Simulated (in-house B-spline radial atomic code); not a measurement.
# Ts: excited configurations

Wanted: excitation energies of Ts as differences of total energies (ΔSCF).

Method: scalar-relativistic (spin-free one-electron X2C) LDA (Slater, PW92), spin-polarised, spherical fractional occupations, Fermi nucleus, basis-set limit. Code: in-house B-spline radial atomic code version 1.

## 1. The atom as given

| Quantity | Value |
| --- | --- |
| element | tennessine (Z = 117) |
| charge | 0 |
| electrons | 117 |
| configuration | [Rn] 5f14 6d10 7s2 7p5 |
| Hamiltonian | scalar-relativistic (X2C) |
| nucleus | Fermi, rms radius 6.129 fm |

Outer shells as boxes (Hund's rule):

[Rn] 5f14 6d10 7s2 7p5
```
[Rn] core
5f [↑↓][↑↓][↑↓][↑↓][↑↓][↑↓][↑↓]
6d [↑↓][↑↓][↑↓][↑↓][↑↓]
7s [↑↓]
7p [↑↓][↑↓][↑ ]
```

Where spins are not typed, each open shell is filled with up spins first.

The run's settings:

```ini
Z = 117
electrons = 117.0
configuration = [Rn] 5f14 6d10 7s2 7p5
hamiltonian = x2c
method = lda,pw
spin_polarised = True
nucleus = fermi
rms_radius = 6.128898200322215
mass_number = 294
atomic_mass = 294.21084
speed_of_light = 137.035999084
```

From the earlier run of the reference: total energy -53018.016470 hartree. Levels, eight at most:

| orbital | occupation | energy (eV) | <r> (bohr) |
| --- | --- | --- | --- |
| 6p up | 3 | -105.43 | 1.015 |
| 6p down | 3 | -105.39 | 1.015 |
| 6d up | 5 | -30.801 | 1.356 |
| 6d down | 5 | -30.672 | 1.353 |
| 7s up | 1 | -24.373 | 1.883 |
| 7s down | 1 | -24.043 | 1.878 |
| 7p up | 3 | -6.650 | 2.810 |
| 7p down | 2 | -6.219 | 2.828 |

## 2. Configuration 1s2 2s2 2p6 3s2 3p6 3d10 4s2 4p6 4d10 4f14 5s2 5p6 5d10 5f14 6s2 6p6 6d4,5 7s2 7p2,3 8d0,1

In configurations, two counts after a shell (as in p1,2) give the electrons with spin up and with spin down.

Settings: those of step 1 with these lines changed.

```diff
@@ -2,3 +2,3 @@
 electrons = 117.0
-configuration = [Rn] 5f14 6d10 7s2 7p5
+configuration = 1s2 2s2 2p6 3s2 3p6 3d10 4s2 4p6 4d10 4f14 5s2 5p6 5d10 5f14 6s2 6p6 6d4,5 7s2 7p2,3 8d0,1
 hamiltonian = x2c
```

The program writes no log. Results of the run, from its result record (rounded, main fields):

```text
status: converged
scf [iteration, energy, orbital gradient]:
  - [1, -53005.6895456, 4.01]
  - [2, -53015.6419466, 0.455]
  - [3, -53016.6387725, 0.171]
  - [4, -53016.7178772, 0.0678]
  - [5, -53016.7259525, 0.0142]
  - [6, -53016.7268347, 0.00241]
  - [7, -53016.7269014, 0.000275]
  - [8, -53016.7269037, 3.37e-05]
  - [9, -53016.7269039, 1.18e-05]
  - [10, -53016.7269039, 4.13e-06]
  - [11, -53016.7269039, 1.62e-06]
  - [12, -53016.7269039, 1.03e-07]
energy [hartree]: {"total": -53016.7269039, "kinetic": 79824.1345993, "nuclear": -150726.365543, "coulomb": 18643.5071854, "xc": -758.003145552}
orbitals [hartree, bohr; first row names the columns]:
  - ["name", "occ", "eps", "<r>"]
  - ["1s up", 1.0, -7920.0429, 0.0079017]
  - ["1s down", 1.0, -7920.0436, 0.0079017]
  - ["2s up", 1.0, -1648.5391, 0.036445]
  - ["2s down", 1.0, -1648.5417, 0.036445]
  - ["2p up", 3.0, -1221.8794, 0.037843]
  - ["2p down", 3.0, -1221.8821, 0.037843]
  - ["3s up", 1.0, -447.44031, 0.098341]
  - ["3s down", 1.0, -447.44201, 0.098341]
  - ["3p up", 3.0, -334.14892, 0.10841]
  - ["3p down", 3.0, -334.1506, 0.10841]
  - ["3d up", 5.0, -262.05093, 0.10241]
  - ["3d down", 5.0, -262.05314, 0.10241]
  - ["4s up", 1.0, -131.4037, 0.2114]
  - ["4s down", 1.0, -131.40626, 0.2114]
  - ["4p up", 3.0, -94.629785, 0.23889]
  - ["4p down", 3.0, -94.632248, 0.23889]
  - ["4d up", 5.0, -67.770388, 0.25001]
  - ["4d down", 5.0, -67.773138, 0.25001]
  - ["4f up", 7.0, -45.311988, 0.23651]
  - ["4f down", 7.0, -45.314593, 0.23651]
  - ["5s up", 1.0, -36.278714, 0.41476]
  - ["5s down", 1.0, -36.283599, 0.41476]
  - ["5p up", 3.0, -23.768607, 0.48095]
  - ["5p down", 3.0, -23.773416, 0.48096]
  - ["5d up", 5.0, -13.922834, 0.54484]
  - ["5d down", 5.0, -13.928208, 0.54492]
  - ["5f up", 7.0, -5.509793, 0.62597]
  - ["5f down", 7.0, -5.5174605, 0.62638]
  - ["6s up", 1.0, -7.8952229, 0.82313]
  - ["6s down", 1.0, -7.9101485, 0.82371]
  - ["6p up", 3.0, -4.2544898, 1.0104]
  - ["6p down", 3.0, -4.2770339, 1.0113]
  - ["6d up", 4.0, -1.4734132, 1.331]
  - ["6d down", 5.0, -1.5013675, 1.3319]
  - ["7s up", 1.0, -1.1771426, 1.8304]
  - ["7s down", 1.0, -1.2054286, 1.8286]
  - ["7p up", 2.0, -0.45751554, 2.583]
  - ["7p down", 3.0, -0.48128723, 2.5621]
  - ["8d down", 1.0, -0.025746836, 15.015]
sum_r [bohr^k]: {"-1": 1418.294, "1": 79.00642, "2": 333.833}
energy_minus_base [hartree]: 1.28956658
```

Run time: 0.54 s. Hardware: 1 thread, shared host.

energy_minus_base is the energy less that of the reference run.

## 3. 1s2 2s2 2p6 3s2 3p6 3d10 4s2 4p6 4d10 4f14 5s2 5p6 5d10 5f14 6s2 6p6 6d10 7s2 7p3,1 8s1,0

The run's settings:

```ini
Z = 117
electrons = 117.0
configuration = 1s2 2s2 2p6 3s2 3p6 3d10 4s2 4p6 4d10 4f14 5s2 5p6 5d10 5f14 6s2 6p6 6d10 7s2 7p3,1 8s1,0
hamiltonian = x2c
method = lda,pw
spin_polarised = True
nucleus = fermi
rms_radius = 6.128898200322215
mass_number = 294
atomic_mass = 294.21084
speed_of_light = 137.035999084
```

From the record:

```text
status: converged
scf [iteration, energy, orbital gradient]:
  - [1, -53007.2127969, 4.01]
  - [2, -53016.8374545, 0.458]
  - [3, -53017.7496703, 0.169]
  - [4, -53017.8177262, 0.0677]
  - [5, -53017.8247709, 0.0138]
  - [6, -53017.8255242, 0.00241]
  - [7, -53017.8255864, 0.000356]
  - [8, -53017.8255883, 5.44e-05]
  - [9, -53017.8255884, 1.13e-05]
  - [10, -53017.8255884, 7.9e-07]
energy [hartree]: {"total": -53017.8255884, "kinetic": 79824.5683548, "nuclear": -150761.228517, "coulomb": 18677.2237007, "xc": -758.389126482}
orbitals [hartree, bohr; first row names the columns]:
  - ["name", "occ", "eps", "<r>"]
  - ["1s up", 1.0, -7919.7429, 0.0079017]
  - ["1s down", 1.0, -7919.7415, 0.0079017]
  - ["2s up", 1.0, -1648.2317, 0.036445]
  - ["2s down", 1.0, -1648.231, 0.036445]
  - ["2p up", 3.0, -1221.572, 0.037843]
  - ["2p down", 3.0, -1221.5712, 0.037843]
  - ["3s up", 1.0, -447.13437, 0.098342]
  - ["3s down", 1.0, -447.13372, 0.098342]
  - ["3p up", 3.0, -333.8433, 0.10841]
  - ["3p down", 3.0, -333.84264, 0.10841]
  - ["3d up", 5.0, -261.74468, 0.10241]
  - ["3d down", 5.0, -261.7441, 0.10241]
  - ["4s up", 1.0, -131.10054, 0.2114]
  - ["4s down", 1.0, -131.09974, 0.2114]
  - ["4p up", 3.0, -94.32707, 0.23889]
  - ["4p down", 3.0, -94.326227, 0.23889]
  - ["4d up", 5.0, -67.467844, 0.25001]
  - ["4d down", 5.0, -67.466974, 0.25001]
  - ["4f up", 7.0, -45.00935, 0.23652]
  - ["4f down", 7.0, -45.008523, 0.23652]
  - ["5s up", 1.0, -35.980376, 0.41478]
  - ["5s down", 1.0, -35.979, 0.41478]
  - ["5p up", 3.0, -23.471436, 0.48099]
  - ["5p down", 3.0, -23.469994, 0.48098]
  - ["5d up", 5.0, -13.627208, 0.54498]
  - ["5d down", 5.0, -13.625437, 0.54495]
  - ["5f up", 7.0, -5.2178152, 0.6267]
  - ["5f down", 7.0, -5.2155706, 0.62664]
  - ["6s up", 1.0, -7.6134306, 0.82434]
  - ["6s down", 1.0, -7.6100525, 0.8243]
  - ["6p up", 3.0, -3.9905817, 1.0149]
  - ["6p down", 3.0, -3.9864191, 1.0143]
  - ["6d up", 5.0, -1.2481078, 1.3546]
  - ["6d down", 5.0, -1.2368489, 1.3478]
  - ["7s up", 1.0, -1.008627, 1.8711]
  - ["7s down", 1.0, -0.98068326, 1.8585]
  - ["7p up", 3.0, -0.337583, 2.7075]
  - ["7p down", 1.0, -0.29727627, 2.711]
  - ["8s up", 1.0, -0.096347959, 5.3018]
sum_r [bohr^k]: {"-1": 1418.592, "1": 68.90583, "2": 115.914}
energy_minus_base [hartree]: 0.190882082
```

It took 0.22 s on 1 thread, shared host.

## 4. Run with 1s2 2s2 2p6 3s2 3p6 3d10 4s2 4p6 4d10 4f14 5s2 5p6 5d10 5f14 6s2 6p6 6d10 6f0,1 7s1,0 7p2,3

The run's settings:

```ini
Z = 117
electrons = 117.0
configuration = 1s2 2s2 2p6 3s2 3p6 3d10 4s2 4p6 4d10 4f14 5s2 5p6 5d10 5f14 6s2 6p6 6d10 6f0,1 7s1,0 7p2,3
hamiltonian = x2c
method = lda,pw
spin_polarised = True
nucleus = fermi
rms_radius = 6.128898200322215
mass_number = 294
atomic_mass = 294.21084
speed_of_light = 137.035999084
```

From the record:

```text
status: converged
scf [iteration, energy, orbital gradient]:
  - [1, -53006.0928933, 4.01]
  - [2, -53015.5867839, 0.455]
  - [3, -53016.9141937, 0.17]
  - [4, -53016.9778828, 0.0672]
  - [5, -53016.9864455, 0.0126]
  - [6, -53016.987259, 0.0014]
  - [7, -53016.987341, 0.000555]
  - [8, -53016.987361, 6.64e-05]
  - [9, -53016.9873666, 9.15e-06]
  - [10, -53016.9873685, 3.94e-06]
  - [11, -53016.987369, 3.07e-07]
energy [hartree]: {"total": -53016.987369, "kinetic": 79821.5862719, "nuclear": -150733.283993, "coulomb": 18652.849703, "xc": -758.139350876}
orbitals [hartree, bohr; first row names the columns]:
  - ["name", "occ", "eps", "<r>"]
  - ["1s up", 1.0, -7919.9639, 0.0079017]
  - ["1s down", 1.0, -7919.9613, 0.0079017]
  - ["2s up", 1.0, -1648.4462, 0.036445]
  - ["2s down", 1.0, -1648.4453, 0.036445]
  - ["2p up", 3.0, -1221.7854, 0.037843]
  - ["2p down", 3.0, -1221.785, 0.037843]
  - ["3s up", 1.0, -447.34818, 0.098342]
  - ["3s down", 1.0, -447.34768, 0.098342]
  - ["3p up", 3.0, -334.05692, 0.10841]
  - ["3p down", 3.0, -334.05653, 0.10841]
  - ["3d up", 5.0, -261.95819, 0.10241]
  - ["3d down", 5.0, -261.9578, 0.10241]
  - ["4s up", 1.0, -131.31435, 0.2114]
  - ["4s down", 1.0, -131.31381, 0.2114]
  - ["4p up", 3.0, -94.540816, 0.23889]
  - ["4p down", 3.0, -94.540216, 0.23889]
  - ["4d up", 5.0, -67.681538, 0.25001]
  - ["4d down", 5.0, -67.680887, 0.25001]
  - ["4f up", 7.0, -45.223081, 0.23652]
  - ["4f down", 7.0, -45.222469, 0.23652]
  - ["5s up", 1.0, -36.193496, 0.41477]
  - ["5s down", 1.0, -36.192697, 0.41477]
  - ["5p up", 3.0, -23.684349, 0.48098]
  - ["5p down", 3.0, -23.683329, 0.48097]
  - ["5d up", 5.0, -13.839698, 0.54494]
  - ["5d down", 5.0, -13.83841, 0.54493]
  - ["5f up", 7.0, -5.4296273, 0.6266]
  - ["5f down", 7.0, -5.4281144, 0.62653]
  - ["6s up", 1.0, -7.823495, 0.82425]
  - ["6s down", 1.0, -7.8215971, 0.82408]
  - ["6p up", 3.0, -4.1989699, 1.014]
  - ["6p down", 3.0, -4.1945422, 1.0133]
  - ["6d up", 5.0, -1.4456548, 1.3433]
  - ["6d down", 5.0, -1.4367961, 1.3436]
  - ["6f down", 1.0, -0.016757119, 16.471]
  - ["7s up", 1.0, -1.178226, 1.8419]
  - ["7p up", 2.0, -0.46828851, 2.5911]
  - ["7p down", 3.0, -0.4723189, 2.6083]
sum_r [bohr^k]: {"-1": 1418.343, "1": 80.27589, "2": 382.9616}
energy_minus_base [hartree]: 1.02910153
```

Wall time 0.51 s (1 thread, shared host).

## 5. 1s2 2s2 2p6 3s2 3p6 3d10 4s2 4p6 4d10 4f14 5s2 5p6 5d10 5f6,7 6s2 6p6 6d10 7s2 7p3,2 8p0,1

The run's settings:

```ini
Z = 117
electrons = 117.0
configuration = 1s2 2s2 2p6 3s2 3p6 3d10 4s2 4p6 4d10 4f14 5s2 5p6 5d10 5f6,7 6s2 6p6 6d10 7s2 7p3,2 8p0,1
hamiltonian = x2c
method = lda,pw
spin_polarised = True
nucleus = fermi
rms_radius = 6.128898200322215
mass_number = 294
atomic_mass = 294.21084
speed_of_light = 137.035999084
```

From the record:

```text
status: converged
scf [iteration, energy, orbital gradient]:
  - [1, -53001.3717225, 4.01]
  - [2, -53011.4040322, 0.437]
  - [3, -53012.5363723, 0.172]
  - [4, -53012.6187458, 0.0682]
  - [5, -53012.6266206, 0.0149]
  - [6, -53012.6276053, 0.00276]
  - [7, -53012.6276825, 0.000225]
  - [8, -53012.627684, 2.21e-05]
  - [9, -53012.6276841, 1.04e-05]
  - [10, -53012.6276841, 6.04e-07]
energy [hartree]: {"total": -53012.6276841, "kinetic": 79822.4148479, "nuclear": -150690.49842, "coulomb": 18612.8092088, "xc": -757.353320399}
orbitals [hartree, bohr; first row names the columns]:
  - ["name", "occ", "eps", "<r>"]
  - ["1s up", 1.0, -7920.3588, 0.0079018]
  - ["1s down", 1.0, -7920.3582, 0.0079018]
  - ["2s up", 1.0, -1648.8812, 0.036445]
  - ["2s down", 1.0, -1648.8817, 0.036445]
  - ["2p up", 3.0, -1222.2228, 0.037843]
  - ["2p down", 3.0, -1222.2234, 0.037843]
  - ["3s up", 1.0, -447.81988, 0.098342]
  - ["3s down", 1.0, -447.83114, 0.098343]
  - ["3p up", 3.0, -334.52847, 0.10841]
  - ["3p down", 3.0, -334.54109, 0.10841]
  - ["3d up", 5.0, -262.43086, 0.10241]
  - ["3d down", 5.0, -262.44175, 0.10241]
  - ["4s up", 1.0, -131.76733, 0.21138]
  - ["4s down", 1.0, -131.776, 0.21138]
  - ["4p up", 3.0, -94.987682, 0.23886]
  - ["4p down", 3.0, -94.995412, 0.23886]
  - ["4d up", 5.0, -68.125875, 0.24996]
  - ["4d down", 5.0, -68.134442, 0.24997]
  - ["4f up", 7.0, -45.673673, 0.23643]
  - ["4f down", 7.0, -45.685482, 0.23644]
  - ["5s up", 1.0, -36.590366, 0.41441]
  - ["5s down", 1.0, -36.618266, 0.41449]
  - ["5p up", 3.0, -24.052897, 0.48014]
  - ["5p down", 3.0, -24.085905, 0.48019]
  - ["5d up", 5.0, -14.177529, 0.54305]
  - ["5d down", 5.0, -14.2113, 0.54299]
  - ["5f up", 6.0, -5.7290719, 0.62079]
  - ["5f down", 7.0, -5.7607119, 0.62036]
  - ["6s up", 1.0, -8.0238023, 0.81827]
  - ["6s down", 1.0, -8.0443327, 0.81764]
  - ["6p up", 3.0, -4.3244396, 1.0018]
  - ["6p down", 3.0, -4.3361285, 1.0005]
  - ["6d up", 5.0, -1.489383, 1.3133]
  - ["6d down", 5.0, -1.4908323, 1.3087]
  - ["7s up", 1.0, -1.1600311, 1.8155]
  - ["7s down", 1.0, -1.1498565, 1.8093]
  - ["7p up", 3.0, -0.42832379, 2.5538]
  - ["7p down", 2.0, -0.41302674, 2.5655]
  - ["8p down", 1.0, -0.049276801, 8.2924]
sum_r [bohr^k]: {"-1": 1417.991, "1": 72.52243, "2": 162.2045}
energy_minus_base [hartree]: 5.38878643
```

Wall time 0.22 s (1 thread, shared host).

## 6. Energies above the reference

| net move | configuration | 2|M_S|+1 | energy above the reference (eV) | largest <r> (bohr) |
| --- | --- | --- | --- | --- |
| 7p → 8s, spins typed | 1s2 2s2 2p6 3s2 3p6 3d10 4s2 4p6 4d10 4f14 5s2 5p6 5d10 5f14 6s2 6p6 6d10 7s2 7p3,1 8s1,0 | 4 | 5.194 | 5.30 |
| 7s → 6f, spins typed | 1s2 2s2 2p6 3s2 3p6 3d10 4s2 4p6 4d10 4f14 5s2 5p6 5d10 5f14 6s2 6p6 6d10 6f0,1 7s1,0 7p2,3 | 2 | 28.003 | 16.5 |
| 6d → 8d, spins typed | 1s2 2s2 2p6 3s2 3p6 3d10 4s2 4p6 4d10 4f14 5s2 5p6 5d10 5f14 6s2 6p6 6d4,5 7s2 7p2,3 8d0,1 | 4 | 35.091 | 15.0 |
| 5f → 8p, spins typed | 1s2 2s2 2p6 3s2 3p6 3d10 4s2 4p6 4d10 4f14 5s2 5p6 5d10 5f6,7 6s2 6p6 6d10 7s2 7p3,2 8p0,1 | 2 | 146.64 | 8.29 |

What this shows: The energies run from 5.194 eV (7p → 8s, spins typed) to 146.64 eV (5f → 8p, spins typed). 3 of them lie more than 60 % above minus the reference's highest level (6.219 eV), in the range where a state can decay by emitting an electron. The reference has 2|M_S|+1 = 2; 2 of the configurations differ from it in spin. These are spherical averages at the typed spins, not spectroscopic levels.
